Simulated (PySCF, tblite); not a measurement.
# C₄H₁₀B₂BrF: geometry, infrared bands and NMR shifts

What infrared bands and NMR shifts should C₄H₁₀B₂BrF (`CC(C)BCB(F)Br`) show?

Programs: tblite 0.8.0 and PySCF 2.14.0, with density-fitted response routines of our own. Each step states its level of theory. These are calculated values for one molecule in the gas phase, unless marked as measured. Atoms are numbered from 0 throughout.

### Step 1. Starting geometry

18 atoms, charge 0, multiplicity 1; geometry from: force field or distance geometry start.

Bonds of the start (Å): C0–C1 1.51, C1–C2 1.54, C1–B3 1.60, B3–C4 1.58, C4–B5 1.58, B5–F6 1.44, B5–Br7 2.01, C0–H8 1.11, C0–H9 1.12, C0–H10 1.11, C1–H11 1.11, C2–H12 1.10, C2–H13 1.11, C2–H14 1.11, B3–H15 1.19, C4–H16 1.11, C4–H17 1.11.

### Step 2. Optimising the geometry with GFN2-xTB

The job: settings as JSON, then the geometry in Å.

```
{"job": {"kind": "relax", "xc": "GFN2-xTB", "basis": "xTB"}, "charge": 0, "multiplicity": 1}
C     -1.954800     0.625900    -0.723500
C     -0.686900     0.412700     0.075800
C     -0.991700     0.210600     1.573700
B      0.119900    -0.852600    -0.488700
C      1.593000    -0.710500    -1.054800
B      2.605100    -0.317800     0.094100
F      2.831300    -1.217100     1.199600
Br     3.515000     1.474800     0.088500
H     -2.493500     1.524300    -0.347300
H     -2.645500    -0.249900    -0.635500
H     -1.722500     0.795000    -1.795800
H     -0.045200     1.307600    -0.018900
H     -0.067900     0.086500     2.162800
H     -1.524100     1.107700     1.963000
H     -1.650500    -0.668600     1.726800
H     -0.401300    -1.921000    -0.474500
H      1.916100    -1.668400    -1.507000
H      1.594800     0.067200    -1.850100
```

The run is started by

```
> OMP_NUM_THREADS=1 python probes_run.py task.json out
```

The driver reads the jobs from task.json and runs them one after another.

Log:

```text
step      E/eV     max force
  0    -680.30276    3.385
  1    -680.58862    2.064
  2    -680.69290    2.422
  3    -680.75061    0.791
  4    -680.78334    0.312
  5    -680.78860    0.209
  6    -680.79260    0.154
  7    -680.79523    0.097
  8    -680.79626    0.073
  9    -680.79702    0.069
 10    -680.79773    0.060
 11    -680.79856    0.072
 12    -680.79942    0.078
 13    -680.80026    0.083
 14    -680.80108    0.090
 15    -680.80195    0.094
 16    -680.80298    0.085
 17    -680.80408    0.086
 18    -680.80500    0.079
 19    -680.80573    0.081
 20    -680.80648    0.094
 21    -680.80754    0.101
 22    -680.80903    0.117
 23    -680.81073    0.113
 24    -680.81238    0.104
 25    -680.81408    0.120
 26    -680.81604    0.112
 27    -680.81797    0.109
 28    -680.81950    0.084
 29    -680.82074    0.086
 30    -680.82208    0.102
 31    -680.82371    0.108
 32    -680.82526    0.092
 33    -680.82600    0.137
 34    -680.82694    0.102
 35    -680.82788    0.068
 36    -680.82944    0.070
 37    -680.83059    0.087
 38    -680.83213    0.094
 39    -680.83392    0.105
 40    -680.83631    0.127
 41    -680.83948    0.130
 42    -680.84214    0.112
 43    -680.84361    0.080
 44    -680.84399    0.110
 45    -680.84477    0.045
 46    -680.84508    0.044
 47    -680.84537    0.037
 48    -680.84554    0.028
 49    -680.84574    0.029
 50    -680.84589    0.038
 51    -680.84602    0.041
 52    -680.84615    0.041
 53    -680.84635    0.035
 54    -680.84657    0.040
 55    -680.84684    0.035
 56    -680.84715    0.050
 57    -680.84758    0.054
 58    -680.84810    0.039
 59    -680.84856    0.039
 60    -680.84888    0.036
 61    -680.84913    0.038
 62    -680.84939    0.035
 63    -680.84968    0.035
 64    -680.84996    0.044
 65    -680.85023    0.047
 66    -680.85052    0.041
 67    -680.85084    0.030
 68    -680.85114    0.030
 69    -680.85140    0.038
 70    -680.85168    0.045
 71    -680.85206    0.045
 72    -680.85263    0.043
 73    -680.85330    0.052
 74    -680.85382    0.040
 75    -680.85411    0.067
 76    -680.85435    0.030
 77    -680.85453    0.029
 78    -680.85477    0.031
 79    -680.85495    0.031
 80    -680.85514    0.030
 81    -680.85533    0.031
 82    -680.85549    0.034
 83    -680.85561    0.035
 84    -680.85572    0.025
 85    -680.85583    0.026
 86    -680.85592    0.022
 87    -680.85602    0.032
 88    -680.85611    0.034
 89    -680.85621    0.025
 90    -680.85635    0.036
 91    -680.85651    0.029
 92    -680.85668    0.027
 93    -680.85681    0.022
 94    -680.85691    0.022
 95    -680.85700    0.023
 96    -680.85714    0.031
 97    -680.85732    0.034
 98    -680.85745    0.022
 99    -680.85752    0.020
100    -680.85757    0.020
101    -680.85763    0.025
102    -680.85772    0.025
103    -680.85780    0.019
104    -680.85787    0.023
105    -680.85793    0.025
106    -680.85799    0.022
107    -680.85804    0.019
108    -680.85808    0.015
109    -680.85812    0.016
110    -680.85816    0.016
111    -680.85821    0.013
112    -680.85824    0.009
```

Along the way: (not every step is listed)

```csv
step,energy from step 0 (eV),largest force (eV/Å)
0,0.0000,3.3847
1,-0.2859,2.0639
2,-0.3901,2.4222
3,-0.4479,0.7915
4,-0.4806,0.3116
5,-0.4858,0.2087
6,-0.4898,0.1537
7,-0.4925,0.0971
8,-0.4935,0.0729
17,-0.5013,0.0862
26,-0.5133,0.1120
35,-0.5251,0.0677
44,-0.5412,0.1097
53,-0.5436,0.0352
62,-0.5466,0.0348
71,-0.5493,0.0450
80,-0.5524,0.0296
89,-0.5534,0.0246
98,-0.5547,0.0224
107,-0.5553,0.0188
108,-0.5553,0.0150
109,-0.5554,0.0161
110,-0.5554,0.0163
111,-0.5554,0.0133
112,-0.5555,0.0088
```

Close pairs (by a distance rule), those that changed most:

```csv
bond,before (Å),after (Å),change (Å)
B5–Br7,2.010,1.880,-0.130
B5–F6,1.443,1.318,-0.125
C0–H9,1.119,1.088,-0.031
C2–H13,1.113,1.088,-0.025
C0–C1,1.514,1.539,+0.025
C0–H8,1.113,1.088,-0.025
C0–H10,1.110,1.088,-0.022
C2–H14,1.109,1.088,-0.022
```

The end geometry stands in the next job.

### Step 3. Infrared spectrum with GFN2-xTB

The job: settings as JSON, then the geometry in Å.

```
{"job": {"kind": "ir", "xc": "GFN2-xTB", "basis": "xTB"}, "charge": 0, "multiplicity": 1}
C     -1.981724     0.518995    -0.755113
C     -0.662829     0.459727     0.035218
C     -0.982934     0.423919     1.538564
B      0.173160    -0.812210    -0.400174
C      1.588201    -0.648311    -1.099149
B      2.636977    -0.535448     0.061701
F      3.277388    -1.594247     0.515406
Br     2.998538     1.075484     0.961343
H     -2.555803     1.395740    -0.461700
H     -2.582435    -0.366735    -0.561377
H     -1.789078     0.576112    -1.824300
H     -0.127513     1.396343    -0.158488
H     -0.069967     0.453613     2.129197
H     -1.589261     1.284639     1.812837
H     -1.530150    -0.480363     1.795458
H     -0.228335    -1.886367    -0.163980
H      1.818890    -1.509653    -1.726302
H      1.598116     0.255080    -1.710797
```

Log:

```text
mode    cm-1     km/mol
  1      23.6      0.08
  2      32.0      0.30
  3      38.2      1.06
  4     107.5      1.60
  5     186.8      1.08
  6     199.3      0.07
  7     234.2      0.38
  8     275.0      1.49
  9     292.9      9.96
 10     309.4      8.09
 11     326.8      3.86
 12     426.1     29.43
 13     475.7     17.43
 14     535.7     15.59
 15     708.1     73.18
 16     783.2      0.69
 17     866.4     16.07
 18     914.6     34.15
 19     941.0     12.27
 20     947.1      3.55
 21     985.8    190.54
 22     989.1     39.66
 23    1041.7    122.79
 24    1088.8    155.78
 25    1094.8    169.82
 26    1115.5     57.43
 27    1126.3     27.63
 28    1180.2     41.99
 29    1254.3    367.71
 30    1307.0      4.67
 31    1321.1     15.32
 32    1401.8      1.29
 33    1417.3      1.62
 34    1460.2      6.77
 35    1497.0      1.23
 36    1499.3      1.89
 37    1506.4      2.68
 38    1509.7      2.48
 39    2642.1    104.81
 40    2929.6     57.64
 41    2981.0     25.92
 42    2994.8     14.71
 43    3019.0     10.95
 44    3023.9     59.45
 45    3027.4     15.48
 46    3031.6     41.36
 47    3036.5     54.51
 48    3036.9     32.69
```

Which atoms move in the most intense modes:

```csv
cm⁻¹,km/mol,atoms
708,73.2,"H15 42 %, B3 39 %"
986,190.5,"C4 27 %, B5 20 %, B3 15 %"
1042,122.8,"H17 31 %, B5 23 %, H16 20 %"
1089,155.8,"H16 26 %, H17 20 %, C1 17 %, C4 11 %"
1095,169.8,"C1 26 %, H17 13 %"
1254,367.7,"B5 67 %, F6 23 %"
2642,104.8,H15 92 %
3024,59.5,"H13 62 %, H8 17 %"
```

### Step 4. NMR shieldings: PBE0/pcSseg-1

Same as in step 3 but for these lines:

```diff
@@ -1,2 +1,2 @@
-{"job": {"kind": "ir", "xc": "GFN2-xTB", "basis": "xTB"}, "charge": 0, "multiplicity": 1}
+{"job": {"kind": "nmr", "xc": "PBE0", "basis": "pcSseg-1"}, "charge": 0, "multiplicity": 1}
 C     -1.981724     0.518995    -0.755113
```

Method: GIAO PBE0/pcSseg-1 NMR shielding, non-relativistic, gas phase.

Log:

```text
coarse grid: 68432 points
cycle   1  E = -2881.1913943790  dE = -5.058e-01  |g| = 9.034e-01  |ddm| = 3.702e+00
cycle   2  E = -2881.1526607962  dE =  3.873e-02  |g| = 8.711e-01  |ddm| = 9.854e-01
cycle   3  E = -2881.2721425620  dE = -1.195e-01  |g| = 2.133e-01  |ddm| = 6.683e-01
cycle   4  E = -2881.2784485630  dE = -6.306e-03  |g| = 5.573e-02  |ddm| = 1.423e-01
cycle   5  E = -2881.2789968438  dE = -5.483e-04  |g| = 1.015e-02  |ddm| = 4.469e-02
cycle   6  E = -2881.2790196167  dE = -2.277e-05  |g| = 1.626e-03  |ddm| = 9.817e-03
cycle   7  E = -2881.2790200716  dE = -4.549e-07  |g| = 7.395e-04  |ddm| = 1.934e-03
final grid: 145648 points
cycle   8  E = -2881.2790746087  dE = -5.821e-08  |g| = 8.414e-04  |ddm| = 2.514e-03
cycle   9  E = -2881.2790745275  dE =  8.114e-08  |g| = 1.016e-03  |ddm| = 1.567e-03
cycle  10  E = -2881.2790747865  dE = -2.590e-07  |g| = 4.200e-05  |ddm| = 8.622e-04
cycle  11  E = -2881.2790747869  dE = -3.183e-10  |g| = 6.696e-06  |ddm| = 4.377e-05
converged SCF energy = -2881.2790747869

GIAO shielding tensors (ppm)
atom      isotropic    diamagn.    paramagn.     s11        s22        s33       span
  0 C      169.329     247.441     -78.112    157.731    162.444    187.811     30.080
  1 C      152.969     250.374     -97.404    142.897    156.559    159.452     16.554
  2 C      165.719     248.529     -82.810    153.951    158.524    184.681     30.730
  3 B       11.118     194.420    -183.302    -61.875    -19.358    114.588    176.462
  4 C      142.669     258.931    -116.262     84.960    153.998    189.049    104.090
  5 B       51.412     192.429    -141.017      7.409     70.772     76.057     68.648
  6 F      160.367     462.748    -302.381      0.812     98.057    382.232    381.421
  7 Br    2246.070    3125.968    -879.897   1639.602   2407.837   2690.772   1051.170
  8 H       30.472      30.078       0.394     26.560     28.121     36.736     10.176
  9 H       30.819      30.557       0.262     26.718     28.677     37.061     10.343
 10 H       30.758      30.533       0.225     25.586     28.903     37.786     12.200
 11 H       29.634      35.071      -5.437     25.441     28.471     34.992      9.551
 12 H       30.685      31.883      -1.198     24.593     31.023     36.439     11.846
 13 H       30.563      30.822      -0.259     27.257     27.731     36.701      9.444
 14 H       30.789      31.398      -0.609     27.340     28.284     36.743      9.403
 15 H       24.247      32.306      -8.059     17.847     27.062     27.831      9.983
 16 H       28.967      30.107      -1.140     26.330     26.507     34.065      7.735
 17 H       29.021      32.995      -3.975     27.041     27.517     32.504      5.464
```

Run time: 88 s. Hardware: 1 thread of Arm Neoverse N1, shared host; peak memory 1 GiB.

Shifts follow as δ = σ(reference) − σ, with reference shieldings (ppm) from runs at the same level and on the same kind of geometry: ¹H TMS 31.72, ¹³C TMS 186.9, ¹⁹F CFCl3 170.9, ¹¹B BF3·OEt2 100.1, ⁷⁹Br HBr 2622. The references are single molecules in the gas phase, so shifts against H2O, NH3, PH3, H3PO4 or CFCl3 are not on the usual liquid scales and can be off by tens of ppm. Atoms listed in one row are averaged.

```csv
atoms,environment,σ (ppm),δ (ppm),δ scaled to CDCl3
C4,sp3 CH2 bonded to 2 B,142.7,44.3,41.3
C1,sp3 CH bonded to B,153.0,34.0,31.2
"C0, C2",methyl carbon,167.5,19.4,17.0
H15,hydrogen on a boron bonded to 2 C,24.25,7.47,–
"H16, H17",hydrogen on an sp3 CH2 bonded to 2 B,28.99,2.72,2.67
H11,hydrogen on an sp3 CH bonded to B,29.63,2.08,2.07
"H8, H9, H10, H12, H13, H14",hydrogen on a methyl carbon,30.68,1.04,1.08
B3,"boron bonded to 2 C, H",11.1,88.9,–
B5,"boron bonded to C, Br, F",51.4,48.7,–
F6,fluorine bonded to B,160.4,10.6,–
Br7,bromine bonded to B,2246,376,–
```

The scaled column applies a straight-line fit of computed shieldings to shifts measured in CDCl3, with any fitted terms for Cl, Br or S neighbours, and one for carbons that bear F (root-mean-square error 0.16 ppm for H, 1.9 ppm for C).

The run also stored atomic charges by several schemes (e):

```csv
atoms,Mulliken,IAO,Hirshfeld,ESP fit
"C0, C2",-0.24,-0.40,-0.11,-0.47
C1,-0.52,-0.23,-0.09,0.48
B3,0.32,0.22,0.18,0.18
C4,-0.61,-0.57,-0.22,-0.23
B5,0.59,0.41,0.23,0.33
F6,-0.26,-0.29,-0.13,-0.21
Br7,-0.22,-0.03,-0.04,-0.12
```

Mayer bond orders: C0–C1 1.03, C1–C2 1.03, C1–B3 0.97, B3–C4 0.99, C4–B5 1.01, B5–F6 1.15, B5–Br7 1.10.

The fields below are evaluated on a grid from the run's orbitals.

Frontier orbitals at PBE0/pcSseg-1, with the share of their density that lies nearest to each atom:

```csv
orbital,energy (eV),lies on
HOMO,-8.41,"C1 27 %; B3 21 %; H8, H13 about 8 % each"
LUMO,-1.70,B3 36 %; B5 22 %; H15 9 %
```

ELF in a plane through or near 6 of the atoms.

Ten even steps from ' ' (0.00) to '@' (1.00):
```
                                                        
                                                        
                                                        
            ..----::..    ..**==                        
          ..==++**++==    **@@@@----##%%==              
            ::==++**==..  %%@@@@**##@@@@@@::            
              ::==++==    ==@@%%--@@@@@@@@--            
        ......--++++--      ==**::**@@%%==              
        ::--==....--::    ..==%%%%**--..                
        ..====--==****--::##**--====....::::            
          ..::==%%@@####==##%%::**%%++****++::          
            ..**##..::%%##==%%++##--==++**==..          
            ..++##::::####--::..====..++==..            
            --##%%%%++++==..  ..##%%##==..              
            ::##%%**--....    ::%%@@%%==                
              ::==::..        ..##@@##::                
                                  ....                  
                                                        
                                                        
                                                        
```
The map spans 12.2 Å across and 9.5 Å up, centred on the molecule. Atoms in the plane (x, y in Å): C0 (2.0, -0.9), C1 (0.8, 0.0), C4 (-1.8, -0.9), B5 (-2.7, 0.4), H12 (0.4, 2.1), H13 (2.1, 1.8).

log10 of the density (e/Å³) in the same plane.

Ten even steps from ' ' (-4.0) to '@' (1.3):
```
                                                        
                                                        
          ..::::::::::....::::::::::::....              
        ..::----==----::::--======------::..            
      ..::--==++++++======++****++++++====::..          
      ..--==++++++++++====++######******==--..          
    ..::==++++******++====++####%%%%%%**++--::          
    ..--==**********++====++**##%%####**++--::          
    ::==++**######**++++++++########**++==--::..        
    ::--++**##%%@@##********##@@####**++++==--..        
    ..--==++**##########**##%%%%%%####****++==::        
      ..::==++**##%%@@####**######%%@@##**++==::..      
        ::--++**##%%%%##****++**####%%##**++==::        
        ..--==**######**++++==++**####**++==--..        
        ..::==++++**++++==----==++****++==--::          
          ..--========----::::--==++++==--::..          
            ..::::::::::......::::----::::..            
                ......          ........                
                                                        
                                                        
```
The map spans 12.2 Å across and 9.5 Å up, centred on the molecule. Atoms in the plane (x, y in Å): C0 (2.0, -0.9), C1 (0.8, 0.0), C4 (-1.8, -0.9), B5 (-2.7, 0.4), H12 (0.4, 2.1), H13 (2.1, 1.8).

On the surface of density 0.002 e/bohr³ the electrostatic potential runs from -0.66 V near F6 to 1.50 V near B3.

### Step 5. Summary of results

| quantity | value |
| --- | --- |
| strongest single infrared mode (GFN2-xTB) | 1254 cm⁻¹, 368 km/mol |
| zero-point energy (GFN2-xTB) | 87.4 kcal/mol |
| ¹³C shifts against TMS (PBE0/pcSseg-1, means over atoms taken as alike) | 44.3, 34.0, 19.4 ppm |
| ¹H shifts against TMS (PBE0/pcSseg-1, means over atoms taken as alike) | 7.47, 2.72, 2.08, 1.04 ppm |
| ¹¹B shifts against BF3·OEt2 (PBE0/pcSseg-1) | 88.9, 48.7 ppm |
| ¹⁹F shifts against CFCl3 (PBE0/pcSseg-1) | 10.6 ppm |
| ⁷⁹Br shifts against HBr (PBE0/pcSseg-1) | 376 ppm |
| surface potential, least and greatest | -0.66 V and 1.50 V |

Relaxing lowered the energy by 0.555 eV in 112 steps; the close pair that moved most is B5–Br7, from 2.010 to 1.880 Å. No mode is imaginary among the 48: a minimum at this level. The strongest single mode, at 1254 cm⁻¹, moves mainly B5. GFN2-xTB is a fitted tight-binding method: band positions and strengths are rough. Its intensities can rank the bands wrongly. At PBE0/pcSseg-1: Shielding is most anisotropic at Br7 (span 1051 ppm, paramagnetic term -880 ppm). By nearest atom (PBE0/pcSseg-1), the HOMO sits on C1 27 %; B3 21 % and the LUMO on B3 36 %; B5 22 %. Spin-orbit coupling is left out, which matters for shieldings and couplings at and beside the heavy atoms.
